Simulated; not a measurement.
# Ga3Mo: a trial structure relaxed, part 2 of 4

Aim: relax Ga3Mo from this start, A15 type (Pm-3n, No. 223), and see where it ends.

DFT PBE, scalar-relativistic, plane waves, PAW. Earlier steps stand in the parts before.

**3. Coarse relaxation (candidate A)**

input.yaml reads:

```yaml
crystal:
  lattice:
    - [5.1901191147, 0.0, 0.0]
    - [0.0, 5.1901191147, 0.0]
    - [0.0, 0.0, 5.1901191147]
  atoms:
    - { symbol: Ga, position: [0.0, 0.5, 0.25] }
    - { symbol: Ga, position: [0.0, 0.5, 0.75] }
    - { symbol: Ga, position: [0.25, 0.0, 0.5] }
    - { symbol: Ga, position: [0.75, 0.0, 0.5] }
    - { symbol: Ga, position: [0.5, 0.75, 0.0] }
    - { symbol: Ga, position: [0.5, 0.25, 0.0] }
    - { symbol: Mo, position: [0.0, 0.0, 0.0] }
    - { symbol: Mo, position: [0.5, 0.5, 0.5] }
basis:
  ecutwfc: 420
kpoints:
  mp_grid: { grid: [4, 4, 4] }
hamiltonian:
  xc: pbe
scf:
  occupations: { method: gaussian, width: 0.1 }
  lower_state_search: "off"
output:
  forces: true
  stress: true
  eigenvalues: true
relax:
  adjacent_minimum: "off"
  f_tol: 0.04
  max_steps: 70
  cell: { stress_tol: 0.4 }
```

Command:

```bash
$ dft run input.yaml --threads 1 --pin off --max-ram 2560MiB --backend cpu --events-out ev --progress --plain --runs-dir out
```

Output:

```text
Warning: RAYON_NUM_THREADS=1 ignored (pool sized by the plan → 1); use --threads N
Engine: dft, x86_64-unknown-linux-gnu
Pseudopotentials: kind: paw
Pseudopotential: Ga, paw, valence charge 13, recommended cutoff 420 eV (normal), Ga.paw
Pseudopotential: Mo, paw, valence charge 14, recommended cutoff 420 eV (normal), Mo.paw
Functional definition: PBE
  parameter kappa = 0.804
  parameter beta = 0.06672455060314922
  exchange = pbe_x(kappa = kappa, mu = beta*pi^2/3)
  correlation = pbe_c(beta = beta)
Crystal: 8 atoms, lattice volume = 139.808 Å³
Basis set: ecut = 420 eV, 2777 PW (Γ), exchange–correlation on 72×72×72 points (8 copies of the dense FFT grid, shifted against one another)
Bands: 64, of which v1, the nominal top of the filled ones, is band 53 counted from 1 (52 counted from 0)
Symmetry: 48 space group operations
Space group: Pm-3n (ITA 223), of the structure as read, at distance tolerance 5.2e-5 Å
k-points: 10 of 64
Non-local potential: Ga, projectors of the file, l = 0: 2, l = 1: 2, l = 2: 3, l = 3: 1
Non-local potential: Mo, projectors of the file, l = 0: 3, l = 1: 2, l = 2: 2, l = 3: 1
PAW form: soft (Blöchl's): semilocal exchange-correlation on the pseudo side does not see the compensation charge
PAW one-centre angular grid: Ga, 590 points (default); XC on 64 Gauss nodes
PAW one-centre angular grid: Mo, 590 points (default); XC on 64 Gauss nodes
Initial density: superposition of atomic densities (neutral atoms: chi_scale 0, normalization atom), corrected by the library's trained network
Initial wavefunctions: pseudopotential atomic-orbital guess
Functional: x = pbe(κ = 0.804, μ = 0.2195149727645171), c = pbe(β = 0.06672455060314922)
SCF iter   1: F=—  HF=-32608.397416 eV  |F-HF|=—  |Δ(HF+E_count)|=         —  Δρ=5.70e-3  dr2=9.29e-2  ethr=1.77e-3  ⟨swp⟩=5.7  Hψ=2058  notcnv=0  defer=5
preconditioner: auto → Kerker (q_TF=auto, 2.605 Å⁻¹)  [metal: Δε(μ)=0.007 eV  Ē_g=13.476 eV  σ=0.100 eV  W_gap=0.04  n_scr=32 (ndim 8)  ℏωp=29.8 eV  f_vac=0.000  D(μ)=20.87/eV (n_scr^D=340)]
SCF iter   2: F=—  HF=-32608.392958 eV  |F-HF|=—  |Δ(HF+E_count)|=   4.46e-3  Δρ=3.46e-3  dr2=3.19e-2  ethr=8.76e-5  ⟨swp⟩=1.0  Hψ=740  notcnv=0  defer=5
SCF iter   3: F=—  HF=-32608.389274 eV  |F-HF|=—  |Δ(HF+E_count)|=   3.68e-3  Δρ=5.99e-4  dr2=4.16e-4  ethr=3.01e-5  ⟨swp⟩=2.0  Hψ=695  notcnv=0  defer=5
SCF iter   4: F=—  HF=-32608.389180 eV  |F-HF|=—  |Δ(HF+E_count)|=   9.36e-5  Δρ=3.31e-4  dr2=8.44e-5  ethr=3.92e-7  ⟨swp⟩=2.1  Hψ=1055  notcnv=0  defer=5
SCF iter   5: F=—  HF=-32608.389131 eV  |F-HF|=—  |Δ(HF+E_count)|=   4.88e-5  Δρ=1.10e-4  dr2=1.06e-5  ethr=7.96e-8  ⟨swp⟩=2.1  Hψ=932  notcnv=0  defer=5
SCF iter   6: F=—  HF=-32608.389111 eV  |F-HF|=—  |Δ(HF+E_count)|=   2.03e-5  Δρ=1.93e-5  dr2=3.74e-7  ethr=1.00e-8  ⟨swp⟩=2.0  Hψ=1052  notcnv=0  defer=5
SCF iter   7: F=-32608.389111 eV  HF=-32608.389111 eV  |F-HF|=1.71e-8  |Δ(HF+E_count)|=   2.98e-8  Δρ=3.20e-6  dr2=2.74e-8  ethr=9.43e-11  ⟨swp⟩=8.7  Hψ=2546  notcnv=0
SCF 1 converged in 7 iterations: F = -32608.389111 eV  dr2 = 2.74e-8
relax step   1: F+E_penalty+E_count = -32608.38911090 eV  Δ(F+E_penalty+E_count) = +0.000e0 eV  max|allowed force component| = 7.170e-17 eV/Å  Δτ_max = 0.0000 Å  P = -8.124 GPa  Ω = 139.808 Å³  (7 SCF iters, dr2 threshold 1.00e-7 eV, accepted)
Crystal: 8 atoms, lattice volume = 120.586 Å³
Basis set: ecut = 420 eV, 2373 PW (Γ), exchange–correlation on 72×72×72 points (8 copies of the dense FFT grid, shifted against one another)
Initial density: handed on by an earlier stage of this run
Initial wavefunctions: those handed on with the density
iter 1 solved again at ethr=5.53e-5 eV; its pass at ethr=3.10e-3 eV (dr2=5.86e-2 eV) is discarded
SCF iter   1: F=—  HF=-32608.506086 eV  |F-HF|=—  |Δ(HF+E_count)|=         —  Δρ=6.82e-3  dr2=6.00e-2  ethr=5.53e-5  ⟨swp⟩=1.8  Hψ=3249  notcnv=0
preconditioner: auto → Kerker (q_TF=auto, 2.670 Å⁻¹)  [metal: Δε(μ)=0.061 eV  Ē_g=14.084 eV  σ=0.100 eV  W_gap=0.33  n_scr=32 (ndim 8)  ℏωp=32.1 eV  f_vac=0.000  D(μ)=17.38/eV (n_scr^D=256)]
SCF iter   2: F=—  HF=-32608.500160 eV  |F-HF|=—  |Δ(HF+E_count)|=   5.93e-3  Δρ=4.22e-3  dr2=2.23e-2  ethr=5.53e-5  ⟨swp⟩=1.0  Hψ=640  notcnv=0
SCF iter   3: F=—  HF=-32608.497910 eV  |F-HF|=—  |Δ(HF+E_count)|=   2.25e-3  Δρ=9.48e-4  dr2=8.13e-4  ethr=2.10e-5  ⟨swp⟩=3.0  Hψ=1092  notcnv=0
SCF iter   4: F=—  HF=-32608.496946 eV  |F-HF|=—  |Δ(HF+E_count)|=   9.64e-4  Δρ=4.37e-4  dr2=8.10e-5  ethr=7.67e-7  ⟨swp⟩=2.0  Hψ=1058  notcnv=0
SCF iter   5: F=—  HF=-32608.496999 eV  |F-HF|=—  |Δ(HF+E_count)|=   5.35e-5  Δρ=9.07e-5  dr2=4.46e-6  ethr=7.65e-8  ⟨swp⟩=2.0  Hψ=1004  notcnv=0
SCF iter   6: F=-32608.496998 eV  HF=-32608.496998 eV  |F-HF|=1.22e-7  |Δ(HF+E_count)|=   1.20e-6  Δρ=1.34e-5  dr2=1.10e-7  ethr=7.55e-10  ⟨swp⟩=6.0  Hψ=2701  notcnv=0
SCF 2 converged in 6 iterations: F = -32608.496998 eV  dr2 = 1.10e-7
relax step   2: F+E_penalty+E_count = -32608.49699803 eV  Δ(F+E_penalty+E_count) = -1.079e-1 eV  max|allowed force component| = 1.407e-16 eV/Å  Δτ_max = 0.0000 Å  P = +8.839 GPa  Ω = 120.586 Å³  energy of the carried Pulay correction = +6.529e-3 eV  (6 SCF iters, dr2 threshold 8.00e-7 eV, accepted)
Crystal: 8 atoms, lattice volume = 129.892 Å³
Basis set: ecut = 420 eV, 2517 PW (Γ), exchange–correlation on 72×72×72 points (8 copies of the dense FFT grid, shifted against one another)
iter 1 solved again at ethr=1.24e-5 eV; its pass at ethr=3.10e-3 eV (dr2=1.31e-2 eV) is discarded
SCF iter   1: F=—  HF=-32608.698277 eV  |F-HF|=—  |Δ(HF+E_count)|=         —  Δρ=3.32e-3  dr2=1.36e-2  ethr=1.24e-5  ⟨swp⟩=2.0  Hψ=2910  notcnv=0
preconditioner: auto → Kerker (q_TF=auto, 2.637 Å⁻¹)  [metal: Δε(μ)=0.032 eV  Ē_g=13.781 eV  σ=0.100 eV  W_gap=0.18  n_scr=32 (ndim 8)  ℏωp=30.9 eV  f_vac=0.000  D(μ)=18.93/eV (n_scr^D=304)]
SCF iter   2: F=—  HF=-32608.697133 eV  |F-HF|=—  |Δ(HF+E_count)|=   1.14e-3  Δρ=2.05e-3  dr2=5.26e-3  ethr=1.24e-5  ⟨swp⟩=1.0  Hψ=640  notcnv=0
SCF iter   3: F=—  HF=-32608.696635 eV  |F-HF|=—  |Δ(HF+E_count)|=   4.98e-4  Δρ=5.03e-4  dr2=2.66e-4  ethr=4.96e-6  ⟨swp⟩=3.0  Hψ=1122  notcnv=0
SCF iter   4: F=—  HF=-32608.696276 eV  |F-HF|=—  |Δ(HF+E_count)|=   3.59e-4  Δρ=2.35e-4  dr2=2.45e-5  ethr=2.51e-7  ⟨swp⟩=2.0  Hψ=1055  notcnv=0
iter 5 did not close the SCF: its close was put off for the readings that it lacked (scf_convergence_deferred on its scf_iter line)
SCF iter   5: F=-32608.696301 eV  HF=-32608.696301 eV  |F-HF|=2.81e-8  |Δ(HF+E_count)|=   2.44e-5  Δρ=2.81e-5  dr2=5.68e-7  ethr=2.32e-8  ⟨swp⟩=2.0  Hψ=1007  notcnv=0
SCF iter   6: F=-32608.696301 eV  HF=-32608.696301 eV  |F-HF|=3.51e-8  |Δ(HF+E_count)|=   1.20e-7  Δρ=7.25e-6  dr2=4.52e-8  ethr=5.36e-10  ⟨swp⟩=2.5  Hψ=2286  notcnv=0
SCF 3 converged in 6 iterations: F = -32608.696301 eV  dr2 = 4.52e-8
relax step   3: F+E_penalty+E_count = -32608.69630079 eV  Δ(F+E_penalty+E_count) = -1.993e-1 eV  max|allowed force component| = 1.847e-16 eV/Å  Δτ_max = 0.0000 Å  P = -1.177 GPa  Ω = 129.892 Å³  energy of the carried Pulay correction = +3.251e-3 eV  (6 SCF iters, dr2 threshold 8.00e-7 eV, accepted)
Crystal: 8 atoms, lattice volume = 128.725 Å³
iter 1 solved again at ethr=2.65e-7 eV; its pass at ethr=3.10e-3 eV (dr2=2.81e-4 eV) is discarded
SCF iter   1: F=—  HF=-32608.701600 eV  |F-HF|=—  |Δ(HF+E_count)|=         —  Δρ=4.21e-4  dr2=2.64e-4  ethr=2.65e-7  ⟨swp⟩=2.1  Hψ=2637  notcnv=0
preconditioner: auto → Kerker (q_TF=auto, 2.641 Å⁻¹)  [metal: Δε(μ)=0.026 eV  Ē_g=13.793 eV  σ=0.100 eV  W_gap=0.14  n_scr=32 (ndim 8)  ℏωp=31.0 eV  f_vac=0.000  D(μ)=18.91/eV (n_scr^D=304)]
SCF iter   2: F=—  HF=-32608.701529 eV  |F-HF|=—  |Δ(HF+E_count)|=   7.08e-5  Δρ=2.60e-4  dr2=9.68e-5  ethr=2.49e-7  ⟨swp⟩=1.0  Hψ=640  notcnv=0
SCF iter   3: F=—  HF=-32608.701520 eV  |F-HF|=—  |Δ(HF+E_count)|=   8.60e-6  Δρ=6.28e-5  dr2=3.85e-6  ethr=9.14e-8  ⟨swp⟩=2.9  Hψ=1079  notcnv=0
iter 4 did not close the SCF: its close was put off for the readings that it lacked (scf_convergence_deferred on its scf_iter line)
SCF iter   4: F=-32608.701516 eV  HF=-32608.701516 eV  |F-HF|=2.49e-7  |Δ(HF+E_count)|=   4.51e-6  Δρ=2.77e-5  dr2=3.58e-7  ethr=3.63e-9  ⟨swp⟩=2.0  Hψ=1055  notcnv=0
iter 5 did not close the SCF: its close was put off for the readings that it lacked (scf_convergence_deferred on its scf_iter line)
SCF iter   5: F=-32608.701516 eV  HF=-32608.701516 eV  |F-HF|=1.11e-8  |Δ(HF+E_count)|=   2.99e-7  Δρ=5.55e-6  dr2=2.06e-8  ethr=3.38e-10  ⟨swp⟩=2.0  Hψ=992  notcnv=0
SCF iter   6: F=-32608.701516 eV  HF=-32608.701516 eV  |F-HF|=6.00e-10  |Δ(HF+E_count)|=   5.44e-9  Δρ=8.77e-7  dr2=5.68e-10  ethr=1.95e-11  ⟨swp⟩=1.9  Hψ=1942  notcnv=0
SCF 4 converged in 6 iterations: F = -32608.701516 eV  dr2 = 5.68e-10
relax step   4: F+E_penalty+E_count = -32608.70151610 eV  Δ(F+E_penalty+E_count) = -5.215e-3 eV  max|allowed force component| = 1.645e-16 eV/Å  Δτ_max = 0.0000 Å  P = -0.136 GPa  Ω = 128.725 Å³  energy of the carried Pulay correction = +3.650e-3 eV  (6 SCF iters, dr2 threshold 8.00e-7 eV, accepted)
Initial wavefunctions: pseudopotential atomic-orbital guess (no wavefunctions were taken with the density)
iter 1 solved again at ethr=8.83e-9 eV; its pass at ethr=3.10e-3 eV (dr2=9.36e-6 eV) is discarded
SCF iter   1: F=—  HF=-32608.697789 eV  |F-HF|=—  |Δ(HF+E_count)|=         —  Δρ=1.29e-4  dr2=6.15e-6  ethr=8.83e-9  ⟨swp⟩=3.9  Hψ=3950  notcnv=0
preconditioner: auto → Kerker (q_TF=auto, 2.641 Å⁻¹)  [metal: Δε(μ)=0.026 eV  Ē_g=13.796 eV  σ=0.100 eV  W_gap=0.15  n_scr=32 (ndim 8)  ℏωp=31.0 eV  f_vac=0.000  D(μ)=18.88/eV (n_scr^D=304)]
SCF iter   2: F=—  HF=-32608.697742 eV  |F-HF|=—  |Δ(HF+E_count)|=   4.66e-5  Δρ=1.28e-4  dr2=9.49e-6  ethr=5.81e-9  ⟨swp⟩=2.1  Hψ=1009  notcnv=0
SCF iter   3: F=—  HF=-32608.697742 eV  |F-HF|=—  |Δ(HF+E_count)|=   3.87e-7  Δρ=3.93e-5  dr2=8.99e-7  ethr=5.81e-9  ⟨swp⟩=2.0  Hψ=1001  notcnv=0
SCF iter   4: F=—  HF=-32608.697741 eV  |F-HF|=—  |Δ(HF+E_count)|=   9.97e-7  Δρ=6.50e-6  dr2=3.80e-8  ethr=8.49e-10  ⟨swp⟩=2.0  Hψ=1054  notcnv=0
iter 5 did not close the SCF: its close was put off for the readings that it lacked (scf_convergence_deferred on its scf_iter line)
SCF iter   5: F=-32608.697742 eV  HF=-32608.697742 eV  |F-HF|=8.69e-10  |Δ(HF+E_count)|=   9.20e-8  Δρ=1.42e-6  dr2=1.98e-9  ethr=3.58e-11  ⟨swp⟩=2.0  Hψ=1072  notcnv=0
SCF iter   6: F=-32608.697742 eV  HF=-32608.697742 eV  |F-HF|=1.82e-11  |Δ(HF+E_count)|=  2.29e-10  Δρ=2.21e-7  dr2=6.25e-11  ethr=1.87e-12  ⟨swp⟩=2.2  Hψ=2302  notcnv=0
SCF 5 converged in 6 iterations: F = -32608.697742 eV  dr2 = 6.25e-11
relax step   5: F+E_penalty+E_count = -32608.69774159 eV  Δ(F+E_penalty+E_count) = +3.775e-3 eV  max|allowed force component| = 1.665e-16 eV/Å  Δτ_max = 0.0000 Å  P = -0.130 GPa  Ω = 128.725 Å³  stress off target by 1.30e-1 GPa  SCF on the basis re-selected at this cell (its energy is not comparable with the rows above)  (6 SCF iters)
basis re-selected at this cell: Δ(F+E_penalty+E_count) = +3.775e-3 eV, ΔP = +0.006 GPa vs the last step (what re-selecting the basis moved, of the pressure what is left beyond the Pulay correction that the steps carried, after the strain that the cell walked since its last selection, with what the two solves' SCF thresholds leave and, on support functions, any second-order correction that the steps lacked; it is no measure of the basis error at this ecutwfc). This SCF's stress stands 1.30e-1 GPa from its target on what of the cell is left free (relax.cell.stress_tol is 4.00e-1 GPa) and its largest allowed force component is 1.67e-16 eV/Å (relax.f_tol is 4.00e-2 eV/Å): within both
SCF converged after 6 iterations
Free energy (F): -32608.697742 eV
Harris-Foulkes:  -32608.697742 eV  (|F-HF|=1.82e-11)
Internal energy: -32608.603338 eV  (E = F + TS)
E sigma→0 (E₀):  -32608.650540 eV
Entropy (-TS):   -0.094404 eV (-11.800 meV/atom)
Fermi energy:    13.746420 eV
--- Per-component energies (eV) ---
  E_band       = -188.342190
  E_kinetic    = 1578.864929
  E_local      = -11668.965820  (includes V_loc(G=0)·N_el)
  E_nonlocal   = 2831.928335
  E_hartree    = 5311.958402
  E_xc         = -782.916870
  E_vxc        = -807.843431  (∫ρ·V_xc dr)
  E_paw        = -18330.613849  (= ΣΔE_a)
  E_vpaw       = -2746.243352  (= ΣTr[D̂ρ^β])
  E_aug_tail   = -0.000416  (compensation charges beyond the density's cutoff)
  E_ewald      = -11548.858049
  E_smearing   = -0.094404  (= −TS)
  E_closure    = 0.000000  (closes the sum)
  Σ components = -32608.697742   (vs F -32608.697742, Δ=0.00e0)
--- Forces (eV/Å), atoms counted from 1 ---
  atom   1  Ga     0.00000000    -0.00000000    -0.00000000
  atom   2  Ga    -0.00000000     0.00000000    -0.00000000
  atom   3  Ga     0.00000000    -0.00000000    -0.00000000
  atom   4  Ga    -0.00000000     0.00000000     0.00000000
  atom   5  Ga     0.00000000    -0.00000000     0.00000000
  atom   6  Ga    -0.00000000     0.00000000    -0.00000000
  atom   7  Mo     0.00000000    -0.00000000     0.00000000
  atom   8  Mo    -0.00000000    -0.00000000    -0.00000000
  max |Σ_I F_I| component: 9.02e-17 eV/Å
--- Stress (GPa, compression-positive) ---
       -0.130021       0.000000       0.000000
        0.000000      -0.130021       0.000000
        0.000000       0.000000      -0.130021
  P = ⅓ Tr σ = -0.1300 GPa (-1.300 kbar)
--- Band table (eV; the first three rows and the last of 10) ---
  k-point 0: bands = ["-46.7958", "-46.7952", "-20.9203", "-20.9203", "-20.9203", "-20.9120", "-20.9120", "-20.9120", "-1.2845", "-1.2832", "-1.2832", "-1.1224", "-1.1224", "-1.1224", "-0.9910", "-0.9910", "-0.9910", "-0.9821", "-0.9264", "-0.9155", "-0.9155", "-0.8996", "-0.8996", "-0.8996", "-0.8167", "-0.8167", "-0.8167", "-0.7482", "-0.7482", "-0.7003", "-0.7003", "-0.7003", "-0.6988", "-0.6988", "-0.6988", "-0.5707", "-0.5707", "-0.5707", "2.6051", "6.7165", "6.7165", "9.3734", "9.3734", "9.3734", "10.9833", "10.9833", "11.4778", "11.5063", "11.5063", "11.5063", "13.2855", "13.2855", "13.2855", "14.0718", "14.0718", "14.0718", "16.1441", "16.1441", "16.7064", "16.7064", "16.8235", "16.8235", "16.8235", "20.2620"]
  k-point 1: bands = ["-46.7957", "-46.7952", "-20.9199", "-20.9190", "-20.9190", "-20.9141", "-20.9131", "-20.9131", "-1.2827", "-1.2823", "-1.1773", "-1.1266", "-1.0984", "-1.0984", "-1.0326", "-0.9750", "-0.9750", "-0.9653", "-0.9096", "-0.9056", "-0.9056", "-0.9033", "-0.9011", "-0.8982", "-0.8266", "-0.8162", "-0.8162", "-0.7665", "-0.7609", "-0.7499", "-0.7499", "-0.7002", "-0.7002", "-0.6930", "-0.6900", "-0.6699", "-0.5613", "-0.5613", "2.9965", "5.7427", "7.0519", "9.5009", "9.5126", "9.5126", "9.7938", "10.8319", "10.8319", "11.3590", "11.7379", "12.6293", "12.9932", "13.6788", "13.6788", "13.8161", "15.1201", "15.1710", "15.1710", "16.0608", "16.1176", "16.1176", "16.3504", "17.6655", "18.5035", "20.0676"]
  k-point 2: bands = ["-46.7955", "-46.7955", "-20.9178", "-20.9178", "-20.9161", "-20.9161", "-20.9158", "-20.9158", "-1.2814", "-1.2814", "-1.0993", "-1.0993", "-1.0749", "-1.0749", "-0.9547", "-0.9547", "-0.9324", "-0.9324", "-0.9277", "-0.9277", "-0.8924", "-0.8924", "-0.8757", "-0.8757", "-0.8469", "-0.8469", "-0.8441", "-0.8441", "-0.8099", "-0.8099", "-0.7767", "-0.7767", "-0.7005", "-0.7005", "-0.6861", "-0.6861", "-0.5539", "-0.5539", "4.1280", "4.1280", "8.0574", "8.0574", "9.9303", "9.9303", "10.0509", "10.0509", "11.1020", "11.1020", "12.3349", "12.3349", "12.4915", "12.4915", "14.6490", "14.6490", "14.7912", "14.7912", "15.8126", "15.8126", "16.9882", "16.9882", "18.0135", "18.0135", "18.7212", "18.7212"]
  k-point 9: bands = ["-46.7954", "-46.7954", "-20.9174", "-20.9174", "-20.9174", "-20.9174", "-20.9174", "-20.9174", "-0.9660", "-0.9660", "-0.9660", "-0.9660", "-0.9660", "-0.9660", "-0.9460", "-0.9460", "-0.9460", "-0.9460", "-0.9460", "-0.9460", "-0.9116", "-0.9116", "-0.9116", "-0.9116", "-0.8597", "-0.8597", "-0.8348", "-0.8348", "-0.8348", "-0.8348", "-0.8348", "-0.8348", "-0.7929", "-0.7929", "-0.7929", "-0.7929", "-0.7929", "-0.7929", "6.6086", "6.6086", "6.6086", "6.6086", "6.6086", "6.6086", "9.5157", "9.5157", "12.6724", "12.6724", "12.6724", "12.6724", "13.8016", "13.8016", "13.8016", "13.8016", "13.8016", "13.8016", "18.1319", "18.1319", "18.1319", "18.1319", "18.1319", "18.1319", "19.8788", "19.8788"]
--- Relaxed structure (4 steps of the walk, 4 accepted, 1 SCFs on fresh bases) ---
  F+E_penalty+E_count = -32608.69774159 eV   max|allowed force component| = 1.665e-16 eV/Å   (the final SCF, on the basis selected at the relaxed cell)
  cell:  # Å, volume = 128.7248 Å³
    - [5.049178861586719, 2.728400754548584e-33, -1.6691392851356046e-33]
    - [2.4716100952969525e-33, 5.049178861586719, 0.0]
    - [-1.1555579666323413e-33, 0.0, 5.049178861586719]
  atoms:
    - { symbol: Ga, position: [-1.0267409294392902e-34, 0.5, 0.25] }
    - { symbol: Ga, position: [-4.701265526326729e-35, 0.5, 0.7499999999999999] }
    - { symbol: Ga, position: [0.25, -1.5848048228521752e-35, 0.5] }
    - { symbol: Ga, position: [0.7499999999999999, -6.764410829247081e-35, 0.5] }
    - { symbol: Ga, position: [0.5, 0.7499999999999999, -1.4277738571732236e-35] }
    - { symbol: Ga, position: [0.5, 0.25, -1.253831864421158e-35] }
    - { symbol: Mo, position: [7.358712637816651e-35, 4.251915378383884e-36, -5.0008322916219534e-36] }
    - { symbol: Mo, position: [0.5, 0.5, 0.5] }
```

It took 24 s on 1 thread of Intel Xeon Platinum 8375C at 2.90GHz (Ice Lake), shared host; peak memory 0.49 GiB.

Relaxation path:

```csv
step,energy from step 1 (eV/cell),largest force component (eV/Å),pressure (GPa),volume (Å³)
1,0.0000,0.0000,-8.12,139.81
2,-0.1079,0.0000,8.84,120.59
3,-0.3072,0.0000,-1.18,129.89
4,-0.3124,0.0000,-0.14,128.72
5,-0.3086,0.0000,-0.13,128.72
```

Step 1 is the start. Step 5 repeats the geometry before it on a plane-wave basis chosen anew for that cell, so its energy need not be comparable with the rows above.

|  | before | after | change |
| --- | --- | --- | --- |
| a (Å) | 5.190 | 5.049 | -2.7 % |
| b (Å) | 5.190 | 5.049 | -2.7 % |
| c (Å) | 5.190 | 5.049 | -2.7 % |
| volume (Å³/atom) | 17.48 | 16.09 | -7.9 % |
| shortest distance (Å) | 2.595 | 2.525 | -2.7 % |
| space group (0.01 Å) | Pm-3n | Pm-3n | same |

Forces and stress were held to the start's 48 operations: a distortion of lower symmetry was not tested.

(Part 2 of 4 ends here.)
